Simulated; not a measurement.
# Li3Au2: a trial structure relaxed

Where does this trial cell of Li3Au2 go when cell and atoms are let free?

Method: DFT PBE, scalar-relativistic, plane waves, PAW.

### Step 1. The starting structure

Symmetry: P-3m1, No. 164, trigonal system. Conventional cell: a = 3.105 Å, b = 3.105 Å, c = 11.699 Å, α = 90.00°, β = 90.00°, γ = 120.00°. Li (site symmetry -3m) has 6 Au at 2.93 Å and 6 Li at 3.11 Å as nearest neighbours. Li (site symmetry 3m) is surrounded by 3 Au at 2.93 Å and 9 Li at 3.03 to 3.11 Å. Au (site symmetry 3m) is surrounded by 6 Li at 2.93 Å and 6 Au at 3.11 Å.

Coordinates:

```
CELL_PARAMETERS angstrom
3.10535 0.00000 0.00000
-1.55267 2.68931 0.00000
0.00000 0.00000 11.69900
ATOMIC_POSITIONS crystal
Li 0.00000 0.00000 0.00000
Li 0.66667 0.33333 0.39560
Li 0.33333 0.66667 0.60440
Au 0.66667 0.33333 0.80220
Au 0.33333 0.66667 0.19780
```

A structure generator made this guess: close-packed layers stacked ABCAC|A (P-3m1, No. 164). The dimensions are guesses.

### Step 2. A first look at the guess

input.yaml reads:

```yaml
crystal:
  lattice:
    - [3.10534725, 0.0, 0.0]
    - [-1.55267362, 2.68930961, 0.0]
    - [0.0, 0.0, 11.69900481]
  atoms:
    - { symbol: Li, position: [0.0, 0.0, 0.0] }
    - { symbol: Li, position: [0.66666667, 0.33333333, 0.39560172] }
    - { symbol: Li, position: [0.33333333, 0.66666667, 0.60439828] }
    - { symbol: Au, position: [0.66666667, 0.33333333, 0.80219914] }
    - { symbol: Au, position: [0.33333333, 0.66666667, 0.19780086] }
basis:
  ecutwfc: 420
kpoints:
  mp_grid: { grid: [6, 6, 2] }
hamiltonian:
  xc: pbe
scf:
  occupations: { method: gaussian, width: 0.1 }
  lower_state_search: "off"
output:
  forces: true
  stress: true
  eigenvalues: true
```

On the command line:

```
$ dft run input.yaml --threads 1 --pin off --max-ram 2048MiB --backend cpu --events-out ev --progress --plain --runs-dir out
```

Log, cut to the lines that bear on the results:

```text
Warning: RAYON_NUM_THREADS=1 ignored (pool sized by the plan → 1); use --threads N
[...]
Pseudopotentials: kind: paw
Pseudopotential: Li, paw, valence charge 3, recommended cutoff 420 eV (normal), Li.paw
Pseudopotential: Au, paw, valence charge 19, recommended cutoff 420 eV (normal), Au.paw
Functional definition: PBE
[...]
Crystal: 5 atoms, lattice volume = 97.701 Å³
Basis set: ecut = 420 eV, 1887 PW (Γ), exchange–correlation on 48×48×160 points (8 copies of the dense FFT grid, shifted against one another)
Bands: 29, of which v1, the nominal top of the filled ones, is band 24 counted from 1 (23 counted from 0)
Symmetry: 12 space group operations
Space group: P-3m1 (ITA 164), of the structure as read, at distance tolerance 4.6e-5 Å
k-points: 14 of 72
[...]
SCF iter   1: F=—  HF=-26913.901269 eV  |F-HF|=—  |Δ(HF+E_count)|=         —  Δρ=3.89e-3  dr2=4.49e-2  ethr=1.77e-3  ⟨swp⟩=5.9  Hψ=1495  notcnv=0
[...]
SCF iter   7: F=-26913.894227 eV  HF=-26913.894227 eV  |F-HF|=1.54e-8  |Δ(HF+E_count)|=   1.69e-7  Δρ=4.76e-6  dr2=3.61e-8  ethr=2.13e-10  ⟨swp⟩=6.1  Hψ=1827  notcnv=0
[...]
SCF converged after 7 iterations
Free energy (F): -26913.894227 eV
[...]
E sigma→0 (E₀):  -26913.888979 eV
Entropy (-TS):   -0.010496 eV (-2.099 meV/atom)
Fermi energy:    7.470620 eV
[...]
--- Forces (eV/Å), atoms counted from 1 ---
  atom   1  Li    -0.00000000     0.00000000     0.00000000
  atom   2  Li    -0.00000000     0.00000000    -0.58694073
  atom   3  Li     0.00000000    -0.00000000     0.58694073
  atom   4  Au     0.00000000     0.00000000    -0.01124411
  atom   5  Au     0.00000000    -0.00000000     0.01124411
[...]
--- Stress (GPa, compression-positive) ---
       -4.266917       0.000000       0.000000
        0.000000      -4.266917       0.000000
       -0.000000      -0.000000      -7.667861
  P = ⅓ Tr σ = -5.4006 GPa (-54.006 kbar)
--- Band table (eV; the first three rows and the last of 14) ---
[...]
```

Run time: 2 s. Hardware: 1 thread of Intel Xeon 6975P-C (Granite Rapids), shared host; peak memory 0.41 GiB.

Read-out: pressure -5.4 GPa, largest force 0.59 eV/Å, gap on this mesh none (metal). A cheap, loose relaxation comes first.

### Step 3. A loose first relaxation

Changes to input.yaml since step 2:

```diff
@@ -24 +24,6 @@
   eigenvalues: true
+relax:
+  adjacent_minimum: "off"
+  f_tol: 0.04
+  max_steps: 70
+  cell: { stress_tol: 0.4 }
```

On the command line:

```
$ dft run input.yaml --threads 1 --pin off --max-ram 2048MiB --backend cpu --events-out ev --progress --plain --runs-dir out
```

Log:

```text
Warning: RAYON_NUM_THREADS=1 ignored (pool sized by the plan → 1); use --threads N
Engine: dft, x86_64-unknown-linux-gnu
[... 4 set-up lines as earlier in the session ...]
  parameter kappa = 0.804
  parameter beta = 0.06672455060314922
  exchange = pbe_x(kappa = kappa, mu = beta*pi^2/3)
  correlation = pbe_c(beta = beta)
Crystal: 5 atoms, lattice volume = 97.701 Å³
Basis set: ecut = 420 eV, 1887 PW (Γ), exchange–correlation on 48×48×160 points (8 copies of the dense FFT grid, shifted against one another)
Bands: 29, of which v1, the nominal top of the filled ones, is band 24 counted from 1 (23 counted from 0)
[... 2 set-up lines as earlier in the session ...]
k-points: 14 of 72
Non-local potential: Li, projectors of the file, l = 0: 3, l = 1: 2, l = 2: 1
Non-local potential: Au, projectors of the file, l = 0: 3, l = 1: 2, l = 2: 2, l = 3: 1
PAW form: soft (Blöchl's): semilocal exchange-correlation on the pseudo side does not see the compensation charge
PAW one-centre angular grid: Li, 110 points (default); XC on 64 Gauss nodes
PAW one-centre angular grid: Au, 590 points (default); XC on 64 Gauss nodes
Initial density: superposition of atomic densities (neutral atoms: chi_scale 0, normalization atom), corrected by the library's trained network
Initial wavefunctions: pseudopotential atomic-orbital guess
Functional: x = pbe(κ = 0.804, μ = 0.2195149727645171), c = pbe(β = 0.06672455060314922)
SCF iter   1: F=—  HF=-26913.901270 eV  |F-HF|=—  |Δ(HF+E_count)|=         —  Δρ=3.89e-3  dr2=4.49e-2  ethr=1.77e-3  ⟨swp⟩=5.9  Hψ=1495  notcnv=0
preconditioner: auto → Kerker (q_TF=auto, 2.415 Å⁻¹)  [metal: Δε(μ)=0.067 eV  Ē_g=6.878 eV  σ=0.100 eV  W_gap=0.35  n_scr=26 (ndim 8)  ℏωp=18.8 eV  f_vac=0.000  D(μ)=1.80/eV (n_scr^D=6)]
SCF iter   2: F=—  HF=-26913.896966 eV  |F-HF|=—  |Δ(HF+E_count)|=   4.30e-3  Δρ=1.89e-3  dr2=1.49e-2  ethr=9.56e-5  ⟨swp⟩=1.0  Hψ=518  notcnv=0
SCF iter   3: F=—  HF=-26913.894616 eV  |F-HF|=—  |Δ(HF+E_count)|=   2.35e-3  Δρ=5.32e-4  dr2=1.85e-3  ethr=3.16e-5  ⟨swp⟩=1.1  Hψ=396  notcnv=0
SCF iter   4: F=—  HF=-26913.894272 eV  |F-HF|=—  |Δ(HF+E_count)|=   3.44e-4  Δρ=2.15e-4  dr2=1.52e-4  ethr=3.94e-6  ⟨swp⟩=1.6  Hψ=406  notcnv=0
SCF iter   5: F=—  HF=-26913.894250 eV  |F-HF|=—  |Δ(HF+E_count)|=   2.16e-5  Δρ=6.11e-5  dr2=8.38e-6  ethr=3.24e-7  ⟨swp⟩=2.3  Hψ=552  notcnv=0
SCF iter   6: F=—  HF=-26913.894227 eV  |F-HF|=—  |Δ(HF+E_count)|=   2.35e-5  Δρ=2.51e-5  dr2=2.09e-6  ethr=1.78e-8  ⟨swp⟩=2.1  Hψ=563  notcnv=0
SCF iter   7: F=-26913.894227 eV  HF=-26913.894227 eV  |F-HF|=1.54e-8  |Δ(HF+E_count)|=   1.70e-7  Δρ=4.76e-6  dr2=3.61e-8  ethr=2.13e-10  ⟨swp⟩=6.1  Hψ=1823  notcnv=0
SCF 1 converged in 7 iterations: F = -26913.894227 eV  dr2 = 3.61e-8
relax step   1: F+E_penalty+E_count = -26913.89422671 eV  Δ(F+E_penalty+E_count) = +0.000e0 eV  max|allowed force component| = 5.869e-1 eV/Å  Δτ_max = 0.0000 Å  P = -5.401 GPa  Ω = 97.701 Å³  (7 SCF iters, dr2 threshold 1.00e-7 eV, accepted)
Crystal: 5 atoms, lattice volume = 88.223 Å³
Basis set: ecut = 420 eV, 1693 PW (Γ), exchange–correlation on 48×48×160 points (8 copies of the dense FFT grid, shifted against one another)
Initial density: handed on by an earlier stage of this run
Initial wavefunctions: those handed on with the density
iter 1 solved again at ethr=1.12e-3 eV; its pass at ethr=3.10e-3 eV (dr2=5.26e-1 eV) is discarded
SCF iter   1: F=—  HF=-26914.351230 eV  |F-HF|=—  |Δ(HF+E_count)|=         —  Δρ=1.41e-2  dr2=5.35e-1  ethr=1.12e-3  ⟨swp⟩=1.0  Hψ=1988  notcnv=0
preconditioner: auto → none  [insulator: Δε(μ)=0.175 eV  Ē_g=7.206 eV  σ=0.100 eV  W_gap=0.76  n_scr=14 (ndim 8)  ℏωp=19.8 eV  f_vac=0.000  D(μ)=1.31/eV (n_scr^D=4)  ε∞_Penn≈8.5]
SCF iter   2: F=—  HF=-26914.426671 eV  |F-HF|=—  |Δ(HF+E_count)|=   7.54e-2  Δρ=1.12e-2  dr2=1.74e0  ethr=1.12e-3  ⟨swp⟩=2.9  Hψ=745  notcnv=0  recentre
SCF iter   3: F=—  HF=-26914.297921 eV  |F-HF|=—  |Δ(HF+E_count)|=   1.29e-1  Δρ=8.09e-3  dr2=2.56e-1  ethr=1.12e-3  ⟨swp⟩=2.6  Hψ=754  notcnv=0  defer=7
SCF iter   4: F=—  HF=-26914.267911 eV  |F-HF|=—  |Δ(HF+E_count)|=   3.00e-2  Δρ=2.22e-3  dr2=2.13e-3  ethr=5.45e-4  ⟨swp⟩=2.1  Hψ=508  notcnv=0  defer=7
SCF iter   5: F=—  HF=-26914.268107 eV  |F-HF|=—  |Δ(HF+E_count)|=   1.96e-4  Δρ=4.97e-4  dr2=2.17e-4  ethr=4.53e-6  ⟨swp⟩=2.2  Hψ=699  notcnv=0  defer=7
SCF iter   6: F=—  HF=-26914.268110 eV  |F-HF|=—  |Δ(HF+E_count)|=   2.29e-6  Δρ=1.23e-4  dr2=1.24e-5  ethr=4.61e-7  ⟨swp⟩=2.1  Hψ=564  notcnv=0  defer=7
SCF iter   7: F=-26914.268112 eV  HF=-26914.268112 eV  |F-HF|=1.29e-7  |Δ(HF+E_count)|=   2.35e-6  Δρ=3.00e-5  dr2=4.28e-7  ethr=1.06e-9  ⟨swp⟩=5.9  Hψ=1949  notcnv=0
SCF 2 converged in 7 iterations: F = -26914.268112 eV  dr2 = 4.28e-7
relax step   2: F+E_penalty+E_count = -26914.26811227 eV  Δ(F+E_penalty+E_count) = -3.739e-1 eV  max|allowed force component| = 1.541e-1 eV/Å  Δτ_max = 0.1437 Å  P = -1.767 GPa  Ω = 88.223 Å³  energy of the carried Pulay correction = +1.235e-3 eV  (7 SCF iters, dr2 threshold 5.00e-7 eV, accepted)
Crystal: 5 atoms, lattice volume = 83.368 Å³
Basis set: ecut = 420 eV, 1607 PW (Γ), exchange–correlation on 48×48×160 points (8 copies of the dense FFT grid, shifted against one another)
iter 1 solved again at ethr=4.30e-4 eV; its pass at ethr=3.10e-3 eV (dr2=2.02e-1 eV) is discarded
SCF iter   1: F=—  HF=-26914.342299 eV  |F-HF|=—  |Δ(HF+E_count)|=         —  Δρ=6.69e-3  dr2=2.02e-1  ethr=4.30e-4  ⟨swp⟩=1.0  Hψ=2010  notcnv=0
preconditioner: auto → Kerker (q_TF=auto, 2.480 Å⁻¹)  [metal: Δε(μ)=0.071 eV  Ē_g=7.614 eV  σ=0.100 eV  W_gap=0.38  n_scr=26 (ndim 8)  ℏωp=20.3 eV  f_vac=0.000  D(μ)=0.81/eV (n_scr^D=4)]
SCF iter   2: F=—  HF=-26914.323238 eV  |F-HF|=—  |Δ(HF+E_count)|=   1.91e-2  Δρ=3.38e-3  dr2=6.83e-2  ethr=4.30e-4  ⟨swp⟩=1.0  Hψ=406  notcnv=0
SCF iter   3: F=—  HF=-26914.315817 eV  |F-HF|=—  |Δ(HF+E_count)|=   7.42e-3  Δρ=8.54e-4  dr2=6.25e-3  ethr=1.45e-4  ⟨swp⟩=1.0  Hψ=406  notcnv=0
SCF iter   4: F=—  HF=-26914.315249 eV  |F-HF|=—  |Δ(HF+E_count)|=   5.68e-4  Δρ=3.90e-4  dr2=3.46e-4  ethr=1.33e-5  ⟨swp⟩=1.3  Hψ=474  notcnv=0
SCF iter   5: F=—  HF=-26914.315191 eV  |F-HF|=—  |Δ(HF+E_count)|=   5.77e-5  Δρ=8.78e-5  dr2=1.41e-5  ethr=7.35e-7  ⟨swp⟩=2.6  Hψ=620  notcnv=0
SCF iter   6: F=-26914.315191 eV  HF=-26914.315191 eV  |F-HF|=1.05e-8  |Δ(HF+E_count)|=   5.44e-7  Δρ=2.03e-5  dr2=4.13e-7  ethr=1.06e-9  ⟨swp⟩=5.3  Hψ=1992  notcnv=0
SCF 3 converged in 6 iterations: F = -26914.315191 eV  dr2 = 4.13e-7
relax step   3: F+E_penalty+E_count = -26914.31519084 eV  Δ(F+E_penalty+E_count) = -4.708e-2 eV  max|allowed force component| = 6.791e-2 eV/Å  Δτ_max = 0.0282 Å  P = +0.954 GPa  Ω = 83.368 Å³  energy of the carried Pulay correction = +1.917e-3 eV  (6 SCF iters, dr2 threshold 5.00e-7 eV, accepted)
Crystal: 5 atoms, lattice volume = 84.792 Å³
Basis set: ecut = 420 eV, 1655 PW (Γ), exchange–correlation on 48×48×160 points (8 copies of the dense FFT grid, shifted against one another)
iter 1 solved again at ethr=2.29e-5 eV; its pass at ethr=3.10e-3 eV (dr2=1.07e-2 eV) is discarded
SCF iter   1: F=—  HF=-26914.322671 eV  |F-HF|=—  |Δ(HF+E_count)|=         —  Δρ=2.59e-3  dr2=1.12e-2  ethr=2.29e-5  ⟨swp⟩=1.6  Hψ=1940  notcnv=0
preconditioner: auto → Kerker (q_TF=auto, 2.473 Å⁻¹)  [metal: Δε(μ)=0.114 eV  Ē_g=7.701 eV  σ=0.100 eV  W_gap=0.46  n_scr=26 (ndim 8)  ℏωp=20.2 eV  f_vac=0.000  D(μ)=0.85/eV (n_scr^D=4)]
SCF iter   2: F=—  HF=-26914.321071 eV  |F-HF|=—  |Δ(HF+E_count)|=   1.60e-3  Δρ=1.31e-3  dr2=3.87e-3  ethr=2.29e-5  ⟨swp⟩=1.0  Hψ=406  notcnv=0
SCF iter   3: F=—  HF=-26914.320438 eV  |F-HF|=—  |Δ(HF+E_count)|=   6.32e-4  Δρ=2.72e-4  dr2=5.98e-4  ethr=8.24e-6  ⟨swp⟩=1.0  Hψ=406  notcnv=0
SCF iter   4: F=—  HF=-26914.320352 eV  |F-HF|=—  |Δ(HF+E_count)|=   8.69e-5  Δρ=1.09e-4  dr2=4.97e-5  ethr=1.27e-6  ⟨swp⟩=1.1  Hψ=408  notcnv=0
SCF iter   5: F=—  HF=-26914.320374 eV  |F-HF|=—  |Δ(HF+E_count)|=   2.26e-5  Δρ=3.27e-5  dr2=8.60e-7  ethr=1.06e-7  ⟨swp⟩=1.1  Hψ=407  notcnv=0
SCF iter   6: F=-26914.320374 eV  HF=-26914.320374 eV  |F-HF|=9.34e-9  |Δ(HF+E_count)|=   1.22e-7  Δρ=7.60e-6  dr2=6.68e-8  ethr=1.06e-9  ⟨swp⟩=5.3  Hψ=1791  notcnv=0
SCF 4 converged in 6 iterations: F = -26914.320374 eV  dr2 = 6.68e-8
relax step   4: F+E_penalty+E_count = -26914.32037427 eV  Δ(F+E_penalty+E_count) = -5.183e-3 eV  max|allowed force component| = 1.139e-2 eV/Å  Δτ_max = 0.0168 Å  P = +0.054 GPa  Ω = 84.792 Å³  energy of the carried Pulay correction = +1.713e-3 eV  (6 SCF iters, dr2 threshold 5.00e-7 eV, accepted)
Basis set: ecut = 420 eV, 1655 PW (Γ), exchange–correlation on 48×48×144 points (8 copies of the dense FFT grid, shifted against one another)
Initial wavefunctions: pseudopotential atomic-orbital guess (no wavefunctions were taken with the density)
iter 1 solved again at ethr=3.25e-8 eV; its pass at ethr=3.10e-3 eV (dr2=1.53e-5 eV) is discarded
SCF iter   1: F=—  HF=-26914.318611 eV  |F-HF|=—  |Δ(HF+E_count)|=         —  Δρ=2.38e-4  dr2=7.45e-6  ethr=3.25e-8  ⟨swp⟩=3.1  Hψ=2570  notcnv=0
preconditioner: auto → Kerker (q_TF=auto, 2.473 Å⁻¹)  [metal: Δε(μ)=0.056 eV  Ē_g=7.661 eV  σ=0.100 eV  W_gap=0.30  n_scr=26 (ndim 8)  ℏωp=20.2 eV  f_vac=0.000  D(μ)=0.73/eV (n_scr^D=4)]
SCF iter   2: F=—  HF=-26914.318610 eV  |F-HF|=—  |Δ(HF+E_count)|=   1.18e-6  Δρ=1.22e-4  dr2=1.88e-6  ethr=1.58e-8  ⟨swp⟩=2.2  Hψ=736  notcnv=0
SCF iter   3: F=—  HF=-26914.318611 eV  |F-HF|=—  |Δ(HF+E_count)|=   1.44e-6  Δρ=1.42e-5  dr2=3.39e-8  ethr=3.99e-9  ⟨swp⟩=2.0  Hψ=732  notcnv=0
SCF iter   4: F=—  HF=-26914.318611 eV  |F-HF|=—  |Δ(HF+E_count)|=   6.97e-8  Δρ=2.24e-6  dr2=3.35e-9  ethr=6.81e-12  ⟨swp⟩=5.6  Hψ=1711  notcnv=0
SCF iter   5: F=-26914.318611 eV  HF=-26914.318611 eV  |F-HF|=2.18e-11  |Δ(HF+E_count)|=   2.18e-9  Δρ=4.07e-7  dr2=1.80e-10  ethr=6.81e-12  ⟨swp⟩=4.0  Hψ=1289  notcnv=0
SCF 5 converged in 5 iterations: F = -26914.318611 eV  dr2 = 1.80e-10
relax step   5: F+E_penalty+E_count = -26914.31861112 eV  Δ(F+E_penalty+E_count) = +1.763e-3 eV  max|allowed force component| = 1.139e-2 eV/Å  Δτ_max = 0.0000 Å  P = +0.050 GPa  Ω = 84.792 Å³  stress off target by 5.29e-2 GPa  SCF on the basis re-selected at this cell (its energy is not comparable with the rows above)  (5 SCF iters)
basis re-selected at this cell: Δ(F+E_penalty+E_count) = +1.763e-3 eV, ΔP = -0.004 GPa vs the last step (what re-selecting the basis moved, of the pressure what is left beyond the Pulay correction that the steps carried, after the strain that the cell walked since its last selection, with what the two solves' SCF thresholds leave and, on support functions, any second-order correction that the steps lacked; it is no measure of the basis error at this ecutwfc). The dense FFT grid was sized anew with the basis: this SCF ran on 24×24×72 points, the steps before it on 24×24×80, so part of this shift can come from that change (see relax.cell in the input reference). This SCF's stress stands 5.29e-2 GPa from its target on what of the cell is left free (relax.cell.stress_tol is 4.00e-1 GPa) and its largest allowed force component is 1.14e-2 eV/Å (relax.f_tol is 4.00e-2 eV/Å): within both
SCF converged after 5 iterations
Free energy (F): -26914.318611 eV
Harris-Foulkes:  -26914.318611 eV  (|F-HF|=2.18e-11)
Internal energy: -26914.314964 eV  (E = F + TS)
E sigma→0 (E₀):  -26914.316787 eV
Entropy (-TS):   -0.003647 eV (-0.729 meV/atom)
Fermi energy:    8.956562 eV
--- Per-component energies (eV) ---
  E_band       = -1046.330680
  E_kinetic    = 1275.807323
  E_local      = -7665.821894  (includes V_loc(G=0)·N_el)
  E_nonlocal   = 46.477925
  E_hartree    = 3325.103994
  E_xc         = -488.182401
  E_vxc        = -591.754792  (∫ρ·V_xc dr)
  E_paw        = -19475.985144  (= ΣΔE_a)
  E_vpaw       = -761.250716  (= ΣTr[D̂ρ^β])
  E_aug_tail   = 0.002955  (compensation charges beyond the density's cutoff)
  E_ewald      = -3931.717720
  E_smearing   = -0.003647  (= −TS)
  E_closure    = 0.000000  (closes the sum)
  Σ components = -26914.318611   (vs F -26914.318611, Δ=0.00e0)
--- Forces (eV/Å), atoms counted from 1 ---
  atom   1  Li     0.00000000     0.00000000     0.00000000
  atom   2  Li     0.00000000    -0.00000000    -0.01139397
  atom   3  Li    -0.00000000     0.00000000     0.01139397
  atom   4  Au     0.00000000    -0.00000000    -0.00836913
  atom   5  Au    -0.00000000     0.00000000     0.00836913
  max |Σ_I F_I| component: 4.63e-18 eV/Å
--- Stress (GPa, compression-positive) ---
        0.048048      -0.000000       0.000000
       -0.000000       0.048048      -0.000000
        0.000000      -0.000000       0.052943
  P = ⅓ Tr σ = 0.0497 GPa (0.497 kbar)
--- Band table (eV; the first three rows and the last of 14) ---
  k-point 0: bands = ["-96.2434", "-96.2434", "-47.7934", "-47.7930", "-47.5797", "-47.5797", "-47.5797", "-47.5797", "-37.0704", "-37.0617", "-36.9158", "1.7406", "1.9552", "4.1585", "4.7052", "5.0322", "5.0322", "5.0416", "5.0416", "5.9610", "5.9610", "5.9763", "5.9763", "6.1873", "8.7640", "8.9507", "15.4944", "17.4746", "22.0845"]
  k-point 1: bands = ["-96.2434", "-96.2434", "-47.7934", "-47.7930", "-47.5797", "-47.5797", "-47.5797", "-47.5797", "-37.0704", "-37.0617", "-36.9158", "1.7518", "1.9437", "4.2186", "4.5339", "5.0322", "5.0322", "5.0416", "5.0416", "5.9611", "5.9611", "5.9761", "5.9761", "6.9307", "7.2533", "10.0676", "14.5832", "19.1635", "20.7294"]
  k-point 2: bands = ["-96.2425", "-96.2425", "-47.7908", "-47.7904", "-47.6025", "-47.6025", "-47.5856", "-47.5856", "-37.0664", "-37.0589", "-36.9123", "2.4625", "2.7079", "4.3239", "4.7899", "4.8399", "4.8526", "5.1367", "5.3293", "5.4477", "5.4586", "5.8549", "5.8930", "6.9827", "9.5651", "9.8974", "15.8878", "17.4771", "18.6195"]
  k-point 13: bands = ["-96.2394", "-96.2394", "-47.7815", "-47.7815", "-47.6441", "-47.6441", "-47.6441", "-47.6441", "-37.0507", "-37.0507", "-36.9001", "4.6034", "4.6034", "4.6341", "4.6362", "4.9351", "4.9351", "4.9679", "5.0002", "5.2540", "5.2540", "10.0248", "10.0248", "11.2107", "11.3056", "11.3056", "12.3004", "13.3129", "13.3129"]
--- Relaxed structure (4 steps of the walk, 4 accepted, 1 SCFs on fresh bases) ---
  F+E_penalty+E_count = -26914.31861112 eV   max|allowed force component| = 1.139e-2 eV/Å   (the final SCF, on the basis selected at the relaxed cell)
  cell:  # Å, volume = 84.7918 Å³
    - [3.0331481892259604, -2.8196346318333018e-9, -4.328420430779088e-34]
    - [-1.516574092171105, 2.6267833867222685, 7.224714974828386e-34]
    - [-1.6306779004782082e-33, 2.2014151656455813e-33, 10.6423056935435]
  atoms:
    - { symbol: Li, position: [9.377182682479739e-36, -1.4322857704781288e-35, -5.931183050695086e-20] }
    - { symbol: Li, position: [0.6666666666666667, 0.3333333333333333, 0.3810305290790647] }
    - { symbol: Li, position: [0.3333333333333334, 0.6666666666666666, 0.6189694709209352] }
    - { symbol: Au, position: [0.6666666666666667, 0.3333333333333333, 0.8073372007509687] }
    - { symbol: Au, position: [0.3333333333333334, 0.6666666666666666, 0.19266279924903126] }
```

Run time: 6.4 s. Hardware: 1 thread of Intel Xeon 6975P-C (Granite Rapids), shared host; peak memory 0.43 GiB.

Relaxation path:

| step | energy from step 1 (eV/cell) | largest force component (eV/Å) | pressure (GPa) | volume (Å³) |
| --- | --- | --- | --- | --- |
| 1 | 0.0000 | 0.5869 | -5.40 | 97.70 |
| 2 | -0.3739 | 0.1541 | -1.77 | 88.22 |
| 3 | -0.4210 | 0.0679 | 0.95 | 83.37 |
| 4 | -0.4261 | 0.0114 | 0.05 | 84.79 |
| 5 | -0.4244 | 0.0114 | 0.05 | 84.79 |

Step 1 is the start. Step 5 repeats the geometry before it on a plane-wave basis chosen anew for that cell, so its energy need not be comparable with the rows above.

|  | before | after | change |
| --- | --- | --- | --- |
| a (Å) | 3.105 | 3.033 | -2.3 % |
| b (Å) | 3.105 | 3.033 | -2.3 % |
| c (Å) | 11.699 | 10.642 | -9.0 % |
| volume (Å³/atom) | 19.54 | 16.96 | -13.2 % |
| shortest distance (Å) | 2.927 | 2.662 | -9.1 % |
| space group (0.01 Å) | P-3m1 | P-3m1 | same |

Forces and stress were held to the start's 12 operations: a distortion of lower symmetry was not tested.

(Part 1 of 2 ends here.)
